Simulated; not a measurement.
# PtS2 (1T monolayer type, one sheet): Wannier functions and tight-binding models, part 3 of 4

Aim: build maximally localised Wannier functions for PtS2 (1T monolayer type, one sheet) from several sets of trial orbitals, and check spreads and centres, and how well the models interpolate the bands. The runs, in order: PBE, anion s p, 6×6×1; PBE, anion s p, 12×12×1; PBE, anion p, 6×6×1; PBE, metal d and anion p, 6×6×1; PBE, metal d and anion p, disentangled, 6×6×1; PBE, metal d, 6×6×1; r2SCAN, anion s p, 6×6×1; r2SCAN, metal d and anion p, disentangled, 6×6×1; r2SCAN, anion p, 6×6×1; PBE with spin-orbit coupling, anion s p, 6×6×1 (level, trial orbitals, Wannier mesh).

Plane waves, PAW; one sheet in a cell with vacuum, so ε is a mean over the cell's height; no spin-orbit coupling unless a run is so named. The steps go on from the part before.

## (6) PBE, metal d and anion p, disentangled, 6×6×1

File input.yaml:

```yaml
crystal:
  lattice:
    - [3.5380032266, 0.0, 0.0]
    - [-1.7690016133, 3.0640006729, 0.0]
    - [0.0, 0.0, 29.6849614792]
  atoms:
    - { symbol: Pt, position: [0.0, 0.0, 0.3031838194] }
    - { symbol: S, position: [0.3333333333, 0.6666666667, 0.3449445073] }
    - { symbol: S, position: [0.6666666667, 0.3333333333, 0.2614231315] }
  periodic: [true, true, false]
kpoints:
  mp_grid: { grid: [6, 6, 1] }
  band_path:
    path:
      - [0, 0, 0]
      - [0.5, 0, 0]
      - [0.3333333333333, 0.3333333333333, 0]
      - [0, 0, 0]
    npoints: 10
hamiltonian:
  xc: pbe
scf:
  occupations: { method: fixed }
  n_extra_bands: 11
output:
  forces: false
  stress: false
  eigenvalues: true
  wannier:
    kmesh: [6, 6, 1]
    projections: [{ species: Pt, l: d, shell: 5 }, { species: S, l: p, shell: 3 }]
    minimise: true
    write_hr: true
    conv_tol: 1.0e-08
    max_iter: 3000
    disentanglement: { window: [-16.36, 4.73], frozen_window: [-12.36, -3.27] }
  write_density: true
  write_potential: true
  elf: true
  volumetric_format: npy
```

Output:

```text
scf.n_extra_bands = 11 over 15 filled bands (N_el = 30.0): the run solves 26 bands
[... 9 set-up lines as earlier in the session ...]
Crystal: 3 atoms, lattice volume = 321.798 Å³
Basis set: ecut = 420 eV, 6249 PW (Γ)
Bands: 26, of which v1, the nominal top of the filled ones, is band 15 counted from 1 (14 counted from 0)
[... 2 set-up lines as earlier in the session ...]
k-points: 7 of 36
[... 8 set-up lines as earlier in the session ...]
SCF iter   1: F=—  HF=-14328.242717 eV  |F-HF|=—  |Δ(HF+E_count)|=         —  Δρ=1.17e-3  dr2=3.63e-3  ethr=1.77e-3  ⟨swp⟩=7.9  Hψ=1046  notcnv=0  defer=62
preconditioner: auto → none  [insulator: Δε(μ)=2.093 eV  Ē_g=12.264 eV  n_scr=16 (ndim 8)  ℏωp=9.7 eV  f_vac=0.788  ε∞_Penn≈1.6]
SCF iter   2: F=—  HF=-14328.243899 eV  |F-HF|=—  |Δ(HF+E_count)|=   1.18e-3  Δρ=7.80e-4  dr2=2.28e-3  ethr=1.21e-5  ⟨swp⟩=4.4  Hψ=491  notcnv=0  defer=63
SCF iter   3: F=—  HF=-14328.243946 eV  |F-HF|=—  |Δ(HF+E_count)|=   4.74e-5  Δρ=4.81e-4  dr2=1.09e-3  ethr=7.62e-6  ⟨swp⟩=2.9  Hψ=240  notcnv=0  defer=63
SCF iter   4: F=—  HF=-14328.243930 eV  |F-HF|=—  |Δ(HF+E_count)|=   1.63e-5  Δρ=1.87e-4  dr2=1.02e-4  ethr=3.62e-6  ⟨swp⟩=2.3  Hψ=221  notcnv=0  defer=63
SCF iter   5: F=—  HF=-14328.243951 eV  |F-HF|=—  |Δ(HF+E_count)|=   2.10e-5  Δρ=4.21e-5  dr2=2.68e-6  ethr=3.42e-7  ⟨swp⟩=2.9  Hψ=273  notcnv=0  defer=63
SCF iter   6: F=—  HF=-14328.244153 eV  |F-HF|=—  |Δ(HF+E_count)|=   2.02e-4  Δρ=8.20e-6  dr2=8.51e-8  ethr=3.33e-10  ⟨swp⟩=26.3  Hψ=2185  notcnv=0
SCF iter   7: F=-14328.244154 eV  HF=-14328.244154 eV  |F-HF|=3.27e-9  |Δ(HF+E_count)|=   2.39e-7  Δρ=1.28e-6  dr2=6.64e-9  ethr=2.84e-10  ⟨swp⟩=5.9  Hψ=771  notcnv=0
SCF 1 converged in 7 iterations: F = -14328.244154 eV  dr2 = 6.64e-9
NSCF: frozen V_eff on 31 k-points, pencils in batches of 32, up to order 116
NSCF: frozen V_eff on 10 k-points, pencils in batches of 32, up to order 104
the Wannier pass solved 10 of the 36 points of its mesh, and has the states at the others by symmetry: states obtained by the crystal's operations at points that were solved too leave a residual of 6.88e-13 eV (read by the count's bands and the next), within 6.67e-6 eV
NSCF: frozen V_eff on 10 k-points
the Wannier pass solved 10 of the 36 points of its mesh, and has the states at the others by symmetry: states obtained by the crystal's operations at points that were solved too leave a residual of 7.46e-13 eV (read by the count's bands and the next), within 6.67e-6 eV
WARN: The output density's exchange-correlation potential varies sharply where the density is thin. Do not read a vacuum level from v_tot or v_xc, or from such a field of the output density. On a cell that repeats whose density bears no net charge and no dipole along the vacuum's axis use v_es (v_loc + v_h of the components); under efield.dipole_correction with no amplitude use v_es + v_field, which holds any external_charges[].barrier, or the levels of the report's work_function block, which leave it out; under a non-zero efield.amplitude the vacuum is tilted and has no level; on a cell that repeats and bears such a dipole with no correction it is tilted too, and efield.dipole_correction with no amplitude gives each side of its ramp a level where efield: is served; in a cell that repeats whose density bears a net charge (total_charge, or a fill off its count) it is curved and has none; of a slab under crystal.periodic whose density bears no net charge use v_es, which has a level on each side, short of where the two are joined; of another it falls or rises all the way out and has none; of a slab beside external_charges read slab_vacuum_level instead, which it has where they leave it neutral. The grid or the basis barely resolves most such structure, and the values can differ between equally converged runs; as a rule a tighter scf.convergence.dr2_threshold does not remove it. Where the density itself ripples (under the LDA too) a higher basis.ecutwfc lessens it. The files hold the spikes' plane waves up to the density's cutoff. Files: v_tot_of_output_density and the like, and their columns of v_z.tsv (output.write_potential); v_xc_of_output_density and the like, and their columns of v_comp_z.tsv (output.write_potential_components). Measured: with its Gaussian average of σ = 0.25 Å subtracted twice, the exchange-correlation potential is over 0.1 eV at 1416 of the grid points where the equally averaged density (valence and model cores) is under 1e-3 e/Å³, and 1.24 eV at the most among them, at an averaged density of 5.4e-4 e/Å³. The input density's (outcome.potential() and, of a run that writes arrays, v_tot and v_xc) is over 0.1 eV, so measured, at 1416 points of its own thin density, 1.24 eV at the most. See output.write_potential in the manual, Limitations
SCF converged after 7 iterations
Free energy (F): -14328.244154 eV
Harris-Foulkes:  -14328.244154 eV  (|F-HF|=3.27e-9)
Internal energy: -14328.244154 eV  (E = F + TS)
E sigma→0 (E₀):  -14328.244154 eV
Fermi energy:    -6.360516 eV
--- Per-component energies (eV) ---
  E_band       = -808.098598
  E_kinetic    = 849.889531
  E_local      = -50138.364574  (includes V_loc(G=0)·N_el)
  E_nonlocal   = 255.105679
  E_hartree    = 24500.119260
  E_xc         = -455.706646
  E_vxc        = -477.313566  (∫ρ·V_xc dr)
  E_paw        = -10653.864046  (= ΣΔE_a)
  E_vpaw       = -297.646796  (= ΣTr[D̂ρ^β])
  E_aug_tail   = 0.000193  (compensation charges beyond the density's cutoff)
  E_ewald      = 21314.576449
  E_smearing   = -0.000000  (= −TS)
  E_closure    = 0.000000  (closes the sum)
  Σ components = -14328.244154   (vs F -14328.244154, Δ=0.00e0)
--- Band table (eV; the first three rows and the last of 7) ---
  k-point 0: bands = ["-104.8868", "-59.1082", "-59.1082", "-59.0239", "-20.4334", "-18.1951", "-11.9293", "-11.9293", "-11.6335", "-9.2506", "-9.2506", "-7.1700", "-7.0637", "-6.5939", "-6.5939", "-3.0889", "-3.0889", "-0.9064 (-0.9066°)", "-0.5658 (-0.5668°)", "-0.1086 (-0.1215°?)", "0.2781", "0.5520", "1.0532", "1.8560", "2.2089", "2.4961"]
  k-point 1: bands = ["-104.8867", "-59.1138", "-59.1096", "-59.0231", "-20.0899", "-18.2696", "-11.8865", "-11.7280", "-11.3206", "-9.8298", "-9.4679", "-8.0846", "-6.6560", "-6.5251", "-6.3685", "-4.2710", "-3.4296", "-0.2233 (-0.2241°)", "-0.0382 (-0.0406°)", "0.6228", "0.8239", "0.9135", "1.4913", "2.0064", "2.3494", "2.9648"]
  k-point 2: bands = ["-104.8865", "-59.1250", "-59.1125", "-59.0217", "-19.2685", "-18.4087", "-12.0050", "-11.4222", "-11.0766", "-10.3539", "-9.3901", "-8.4756", "-7.5324", "-7.1691", "-6.7916", "-4.1414", "-3.4698", "-0.6096", "1.0173 (1.0170°)", "1.2119 (1.2105°)", "1.5176 (1.5136°)", "2.1869", "2.2411", "3.1643", "3.4545", "4.0758"]
  k-point 6: bands = ["-104.8863", "-59.1240", "-59.1240", "-59.0206", "-18.4885", "-18.4885", "-11.7432", "-11.5536", "-11.5536", "-9.8149", "-9.8149", "-8.8283", "-8.6583", "-7.0486", "-7.0486", "-4.1653", "-4.1653", "0.5438", "2.6139", "2.6139", "3.0821", "3.1769", "3.8846", "3.8846", "5.0109", "5.0109"]
  ° read free of the cell's end (the report's vacuum.weakly_bound_levels)
  °? not known for the slab's own: over its row's bound_up_to_ev there, or no deeper under its free states than its continued_xc_part_ev in size
Wannier search: line search 1 of at most 3000: gauge-dependent spread (as the search counts it) 0.8278496 Å², largest recent change 2.1e-1 Å² and fall left 5.9e-5 Å² against conv_tol 1.0e-8 Å², 0 stops escaped
Wannier search: line search 100 of at most 3000: gauge-dependent spread (as the search counts it) 0.8261238 Å², largest recent change 2.5e-9 Å² and fall left 5.1e-11 Å² against conv_tol 1.0e-8 Å², 4 stops escaped
WARN: <dir> 82 periodic images of 82 elements of H(R) lie 4.88e-4 to 1.95e-3 Å beyond their element's nearest image, near the 9.77e-4 Å window within which an element is shared among its images; whether they share it moves the interpolated H(k) by 3.6e-3 eV (Frobenius norm, root mean square over the Brillouin zone); at the model's own mesh points H(k) does not change
```

It took 52 s on 1 × NVIDIA H100 80GB HBM3 with 2 threads of AMD EPYC 7R13 (Zen 3), shared host; peak host memory 1.3 GiB.

The windows are typed on the program's own energy scale, on which the last band filled by count tops at -6.36 eV.

The head of wannier.spreads.toml:

```toml
omega_i_ang2 = 15.668511996368167
omega_d_ang2 = 0.006834070818302259
omega_od_ang2 = 0.8192897208656048
omega_total_ang2 = 16.494635788052076
least_projectability = 0.5589850958781234
b_vectors_match_mmn = true
n_iter = 100
converged = true
rejected_fitted_steps = 2
dis_converged = true
dis_n_iter = 37
dis_n_moved = 0
dis_level_miss = 0.0016953882553630906
```

The functions (centres in Å, on-site energies from the top of the filled bands):

| n | x | y | z | spread (Å²) | on-site (eV) | nearest atoms | distance (Å) |
| --- | --- | --- | --- | --- | --- | --- | --- |
| 1 | 0.000 | 0.000 | 9.000 | 1.033 | -2.607 | Pt1 | 0.00 |
| 2 | 0.000 | 0.000 | 9.000 | 1.039 | -2.556 | Pt1 | 0.00 |
| 3 | 0.000 | 0.000 | 9.000 | 1.040 | -2.553 | Pt1 | 0.00 |
| 4 | 0.000 | 0.000 | 9.000 | 1.449 | -1.455 | Pt1 | 0.00 |
| 5 | 0.000 | 0.000 | 9.000 | 1.449 | -1.454 | Pt1 | 0.00 |
| 6 | -0.001 | 2.042 | 10.337 | 1.649 | -1.515 | S2 | 0.10 |
| 7 | 0.046 | 2.076 | 10.135 | 1.797 | -2.104 | S2 | 0.12 |
| 8 | -0.044 | 2.011 | 10.134 | 1.797 | -2.106 | S2 | 0.12 |
| 9 | 1.768 | 1.020 | 7.663 | 1.649 | -1.515 | S3 | 0.10 |
| 10 | 1.788 | 0.970 | 7.866 | 1.797 | -2.105 | S3 | 0.12 |
| 11 | 1.752 | 1.075 | 7.866 | 1.797 | -2.104 | S3 | 0.12 |

The largest hoppings ⟨m, 0|H|n, R⟩, one of each Hermitian pair (signs follow the phases of the functions):

| m | n | R | distance (Å) | t (eV) |
| --- | --- | --- | --- | --- |
| 7 | 5 | 1 1 0 | 2.29 | -1.537 |
| 11 | 4 | 1 1 0 | 2.29 | 1.516 |
| 4 | 8 | 0 0 0 | 2.31 | -1.416 |
| 5 | 10 | 0 0 0 | 2.33 | 1.250 |
| 10 | 5 | 1 0 0 | 2.30 | 1.150 |
| 8 | 4 | 0 1 0 | 2.32 | -1.057 |
| 10 | 4 | 1 0 0 | 2.30 | -1.024 |
| 6 | 5 | 1 1 0 | 2.44 | 1.006 |
| 9 | 4 | 1 1 0 | 2.44 | 1.004 |
| 5 | 11 | 0 0 0 | 2.35 | 0.977 |
| 4 | 6 | 0 0 0 | 2.44 | -0.959 |
| 5 | 9 | 0 0 0 | 2.44 | -0.925 |
| 8 | 5 | 0 1 0 | 2.32 | 0.914 |
| 7 | 5 | 0 1 0 | 2.36 | -0.780 |

Interpolated bands at the corners of the path, eV from the top of the filled bands (the lowest 3 left out):

| point | e4 | e5 | e6 | e7 | e8 | e9 | e10 | e11 |
| --- | --- | --- | --- | --- | --- | --- | --- | --- |
| Γ | -2.89 | -2.89 | -0.81 | -0.70 | -0.23 | -0.23 | 3.27 | 3.27 |
| M | -3.83 | -2.16 | -2.12 | -1.97 | -1.67 | -1.42 | 2.91 | 3.04 |
| K | -3.46 | -3.46 | -2.47 | -2.30 | -0.69 | -0.69 | 2.19 | 2.19 |
| Γ | -2.89 | -2.89 | -0.81 | -0.70 | -0.23 | -0.23 | 3.27 | 3.27 |

Along the path each interpolated band stays within 0.01, 0.00, 0.00, 0.01, 0.00, 0.01, 0.01, 0.01, 0.01, 0.04, 0.03 eV of the nearest computed level, from the lowest band up; bands outside the frozen window needn't match, and between the mesh's points a coarse mesh lets the others stray too.

## (7) PBE, metal d, 6×6×1

Edit input.yaml of step 6 so:

```diff
@@ -23,3 +23,3 @@
   occupations: { method: fixed }
-  n_extra_bands: 11
+  n_extra_bands: 6
 output:
@@ -30,3 +30,3 @@
     kmesh: [6, 6, 1]
-    projections: [{ species: Pt, l: d, shell: 5 }, { species: S, l: p, shell: 3 }]
+    projections: [{ species: Pt, l: d, shell: 5 }]
     minimise: true
@@ -35,6 +35 @@
     max_iter: 3000
-    disentanglement: { window: [-16.36, 4.73], frozen_window: [-12.36, -3.27] }
-  write_density: true
-  write_potential: true
-  elf: true
-  volumetric_format: npy
```

Output:

```text
scf.n_extra_bands = 6 over 15 filled bands (N_el = 30.0): the run solves 21 bands
[... 9 set-up lines as earlier in the session ...]
Crystal: 3 atoms, lattice volume = 321.798 Å³
Basis set: ecut = 420 eV, 6249 PW (Γ)
Bands: 21, of which v1, the nominal top of the filled ones, is band 15 counted from 1 (14 counted from 0)
[... 2 set-up lines as earlier in the session ...]
k-points: 7 of 36
[... 8 set-up lines as earlier in the session ...]
SCF iter   1: F=—  HF=-14328.242703 eV  |F-HF|=—  |Δ(HF+E_count)|=         —  Δρ=1.17e-3  dr2=3.64e-3  ethr=1.77e-3  ⟨swp⟩=7.7  Hψ=891  notcnv=0  defer=27
preconditioner: auto → none  [insulator: Δε(μ)=2.093 eV  Ē_g=10.562 eV  n_scr=16 (ndim 8)  ℏωp=9.7 eV  f_vac=0.788  ε∞_Penn≈1.8]
SCF iter   2: F=—  HF=-14328.243916 eV  |F-HF|=—  |Δ(HF+E_count)|=   1.21e-3  Δρ=7.94e-4  dr2=2.40e-3  ethr=1.21e-5  ⟨swp⟩=4.6  Hψ=459  notcnv=0  defer=28
SCF iter   3: F=—  HF=-14328.243933 eV  |F-HF|=—  |Δ(HF+E_count)|=   1.68e-5  Δρ=4.81e-4  dr2=1.08e-3  ethr=7.99e-6  ⟨swp⟩=3.0  Hψ=241  notcnv=0  defer=28
SCF iter   4: F=—  HF=-14328.243930 eV  |F-HF|=—  |Δ(HF+E_count)|=   2.44e-6  Δρ=1.98e-4  dr2=1.27e-4  ethr=3.60e-6  ⟨swp⟩=2.4  Hψ=199  notcnv=0  defer=28
SCF iter   5: F=—  HF=-14328.243951 eV  |F-HF|=—  |Δ(HF+E_count)|=   2.06e-5  Δρ=4.21e-5  dr2=2.69e-6  ethr=4.23e-7  ⟨swp⟩=3.0  Hψ=271  notcnv=0  defer=28
SCF iter   6: F=—  HF=-14328.244153 eV  |F-HF|=—  |Δ(HF+E_count)|=   2.02e-4  Δρ=8.64e-6  dr2=1.32e-7  ethr=8.96e-9  ⟨swp⟩=3.4  Hψ=312  notcnv=0  defer=28
SCF iter   7: F=-14328.244154 eV  HF=-14328.244154 eV  |F-HF|=4.91e-10  |Δ(HF+E_count)|=   2.76e-7  Δρ=8.24e-7  dr2=1.50e-9  ethr=3.33e-10  ⟨swp⟩=21.0  Hψ=1123  notcnv=0
SCF 1 converged in 7 iterations: F = -14328.244154 eV  dr2 = 1.50e-9
NSCF: frozen V_eff on 31 k-points, pencils in batches of 32, up to order 96
NSCF: frozen V_eff on 10 k-points, pencils in batches of 32, up to order 84
the Wannier pass solved 10 of the 36 points of its mesh, and has the states at the others by symmetry: states obtained by the crystal's operations at points that were solved too leave a residual of 2.04e-13 eV (read by the count's bands and the next), within 6.67e-6 eV
SCF converged after 7 iterations
Free energy (F): -14328.244154 eV
Harris-Foulkes:  -14328.244154 eV  (|F-HF|=4.91e-10)
Internal energy: -14328.244154 eV  (E = F + TS)
E sigma→0 (E₀):  -14328.244154 eV
Fermi energy:    -6.360502 eV
--- Per-component energies (eV) ---
  E_band       = -808.098116
  E_kinetic    = 849.889754
  E_local      = -50138.362437  (includes V_loc(G=0)·N_el)
  E_nonlocal   = 255.106025
  E_hartree    = 24500.116747
  E_xc         = -455.706670
  E_vxc        = -477.313585  (∫ρ·V_xc dr)
  E_paw        = -10653.864214  (= ΣΔE_a)
  E_vpaw       = -297.646918  (= ΣTr[D̂ρ^β])
  E_aug_tail   = 0.000193  (compensation charges beyond the density's cutoff)
  E_ewald      = 21314.576449
  E_smearing   = -0.000000  (= −TS)
  E_closure    = -0.000000  (closes the sum)
  Σ components = -14328.244154   (vs F -14328.244154, Δ=0.00e0)
--- Band table (eV; the first three rows and the last of 7) ---
  k-point 0: bands = ["-104.8868", "-59.1082", "-59.1082", "-59.0239", "-20.4333", "-18.1951", "-11.9292", "-11.9292", "-11.6335", "-9.2506", "-9.2506", "-7.1700", "-7.0637", "-6.5939", "-6.5939", "-3.0889", "-3.0889", "-0.9063 (-0.9065°)", "-0.5658 (-0.5668°)", "-0.1086", "0.2781"]
  k-point 1: bands = ["-104.8867", "-59.1138", "-59.1096", "-59.0231", "-20.0898", "-18.2696", "-11.8864", "-11.7280", "-11.3206", "-9.8298", "-9.4679", "-8.0846", "-6.6560", "-6.5250", "-6.3685", "-4.2710", "-3.4296", "-0.2233 (-0.2241°)", "-0.0382 (-0.0406°)", "0.6229", "0.8240"]
  k-point 2: bands = ["-104.8865", "-59.1250", "-59.1125", "-59.0217", "-19.2685", "-18.4087", "-12.0049", "-11.4221", "-11.0765", "-10.3539", "-9.3901", "-8.4755", "-7.5323", "-7.1691", "-6.7916", "-4.1414", "-3.4698", "-0.6096", "1.0173 (1.0170°)", "1.2119", "1.5176"]
  k-point 6: bands = ["-104.8864", "-59.1240", "-59.1240", "-59.0206", "-18.4884", "-18.4884", "-11.7432", "-11.5536", "-11.5536", "-9.8148", "-9.8148", "-8.8283", "-8.6583", "-7.0485", "-7.0485", "-4.1653", "-4.1653", "0.5439", "2.6139", "2.6139", "3.0821"]
  ° read free of the cell's end (the report's vacuum.weakly_bound_levels)
Wannier search: line search 1 of at most 3000: gauge-dependent spread (as the search counts it) 0.9557239 Å², largest recent change 3.1e-2 Å² and fall left 1.8e-5 Å² against conv_tol 1.0e-8 Å², 0 stops escaped
```

It took 32 s on 1 × NVIDIA H100 80GB HBM3 with 2 threads of AMD EPYC 7R13 (Zen 3), shared host; peak host memory 1.2 GiB.

wannier.win names the bands that the functions span: combinations of 7-15 (counted from 1; 15 are filled). Combinations are drawn from entangled bands, so such a model needn't follow any one band.

The head of wannier.spreads.toml:

```toml
omega_i_ang2 = 13.444097969206226
omega_d_ang2 = 0.0000000000000004120868051513842
omega_od_ang2 = 0.9093263398188194
omega_total_ang2 = 14.353424309025046
least_projectability = 0.398755146561251
b_vectors_match_mmn = true
n_iter = 45
converged = true
rejected_fitted_steps = 3
```

The functions (centres in Å, on-site energies from the top of the filled bands):

| n | x | y | z | spread (Å²) | on-site (eV) | nearest atoms | distance (Å) |
| --- | --- | --- | --- | --- | --- | --- | --- |
| 1 | 0.000 | 0.000 | 9.000 | 2.261 | -3.565 | Pt1 | 0.00 |
| 2 | 0.000 | 0.000 | 9.000 | 3.795 | -4.445 | Pt1 | 0.00 |
| 3 | 0.000 | 0.000 | 9.000 | 3.795 | -4.445 | Pt1 | 0.00 |
| 4 | 0.000 | 0.000 | 9.000 | 2.261 | -3.565 | Pt1 | 0.00 |
| 5 | 0.000 | 0.000 | 9.000 | 2.242 | -3.573 | Pt1 | 0.00 |

The largest hoppings ⟨m, 0|H|n, R⟩, one of each Hermitian pair (signs follow the phases of the functions):

| m | n | R | distance (Å) | t (eV) |
| --- | --- | --- | --- | --- |
| 4 | 4 | 1 0 0 | 3.54 | -0.399 |
| 1 | 1 | 1 1 0 | 3.54 | -0.399 |
| 5 | 5 | 0 1 0 | 3.54 | -0.348 |
| 2 | 2 | 1 0 0 | 3.54 | -0.330 |
| 3 | 3 | 1 1 0 | 3.54 | -0.330 |
| 3 | 4 | 1 0 0 | 3.54 | 0.313 |
| 4 | 3 | 1 0 0 | 3.54 | 0.313 |
| 1 | 2 | 1 1 0 | 3.54 | -0.313 |
| 2 | 1 | 1 1 0 | 3.54 | -0.313 |
| 2 | 5 | 0 1 0 | 3.54 | 0.259 |
| 5 | 2 | 0 1 0 | 3.54 | 0.259 |
| 3 | 5 | 0 1 0 | 3.54 | 0.259 |
| 5 | 3 | 0 1 0 | 3.54 | 0.259 |
| 1 | 4 | 0 1 0 | 3.54 | 0.217 |

Interpolated bands at the corners of the path, eV from the top of the filled bands:

| point | e1 | e2 | e3 | e4 | e5 |
| --- | --- | --- | --- | --- | --- |
| Γ | -5.57 | -5.57 | -4.61 | -2.89 | -2.89 |
| M | -5.01 | -4.21 | -3.40 | -2.16 | -2.12 |
| K | -4.71 | -4.71 | -3.22 | -3.22 | -2.47 |
| Γ | -5.57 | -5.57 | -4.61 | -2.89 | -2.89 |

Along the path each interpolated band stays within 0.49, 0.49, 0.67, 0.57, 0.78 eV of the nearest computed level, from the lowest band up.

## (8) r2SCAN, anion s p, 6×6×1

Edit input.yaml of step 7 so:

```diff
@@ -20,3 +20,3 @@
 hamiltonian:
-  xc: pbe
+  xc: r2scan
 scf:
@@ -30,3 +30,3 @@
     kmesh: [6, 6, 1]
-    projections: [{ species: Pt, l: d, shell: 5 }]
+    projections: [{ species: S, l: s, shell: 3 }, { species: S, l: p, shell: 3 }]
     minimise: true
```

Output (excerpt; [...] marks lines left out):

```text
scf.n_extra_bands = 6 over 15 filled bands (N_el = 30.0): the run solves 21 bands
[...]
[... 1 set-up line as earlier in the session ...]
Pseudopotential: Pt, paw, valence charge 18, recommended cutoff 500 eV (meta_gga), Pt.paw
Pseudopotential: S, paw, valence charge 6, recommended cutoff 500 eV (meta_gga), S.paw
Functional definition: r2SCAN
[...]
Crystal: 3 atoms, lattice volume = 321.798 Å³
[...]
SCF converged after 7 iterations
Free energy (F): -14349.722945 eV
[...]
E sigma→0 (E₀):  -14349.722945 eV
Fermi energy:    -6.663229 eV
[...]
--- Band table (eV; the first three rows and the last of 7) ---
[... band rows left out ...]
[...]
  ° read free of the cell's end (the report's vacuum.weakly_bound_levels)
Wannier search: line search 1 of at most 3000: gauge-dependent spread (as the search counts it) 3.9188217 Å², largest recent change 2.0e-1 Å² and fall left 1.2e-3 Å² against conv_tol 1.0e-8 Å², 0 stops escaped
```

It took 37 s on 1 × NVIDIA H100 80GB HBM3 with 2 threads of AMD EPYC 7R13 (Zen 3), shared host; peak host memory 1.7 GiB.

wannier.win names the bands that the functions span: 5-6, combinations of 7-17 (counted from 1; 15 are filled). Combinations are drawn from entangled bands, so such a model needn't follow any one band.

The head of wannier.spreads.toml:

```toml
omega_i_ang2 = 12.180543287790215
omega_d_ang2 = 0.012284449032911995
omega_od_ang2 = 1.7548369502243588
omega_total_ang2 = 13.947664687047485
least_projectability = 0.8200569030104422
b_vectors_match_mmn = true
n_iter = 32
converged = true
rejected_fitted_steps = 0
```

The functions (centres in Å, on-site energies from the top of the filled bands):

| n | x | y | z | spread (Å²) | on-site (eV) | nearest atoms | distance (Å) |
| --- | --- | --- | --- | --- | --- | --- | --- |
| 1 | 0.000 | 2.043 | 10.669 | 1.736 | -4.077 | S2 | 0.43 |
| 2 | 1.769 | 1.021 | 7.331 | 1.736 | -4.077 | S3 | 0.43 |
| 3 | -0.459 | 2.308 | 9.961 | 1.746 | -5.412 | S2 | 0.60 |
| 4 | 0.459 | 2.308 | 9.961 | 1.746 | -5.412 | S2 | 0.60 |
| 5 | 0.000 | 1.513 | 9.961 | 1.746 | -5.412 | S2 | 0.60 |
| 6 | 2.228 | 0.756 | 8.039 | 1.746 | -5.412 | S3 | 0.60 |
| 7 | 1.310 | 0.756 | 8.039 | 1.746 | -5.412 | S3 | 0.60 |
| 8 | 1.769 | 1.551 | 8.039 | 1.746 | -5.412 | S3 | 0.60 |

Along the path each interpolated band stays within 0.01, 0.01, 0.86, 0.84, 0.86, 0.81, 0.63, 0.93 eV of the nearest computed level, from the lowest band up.

(Part 3 of 4 ends here.)
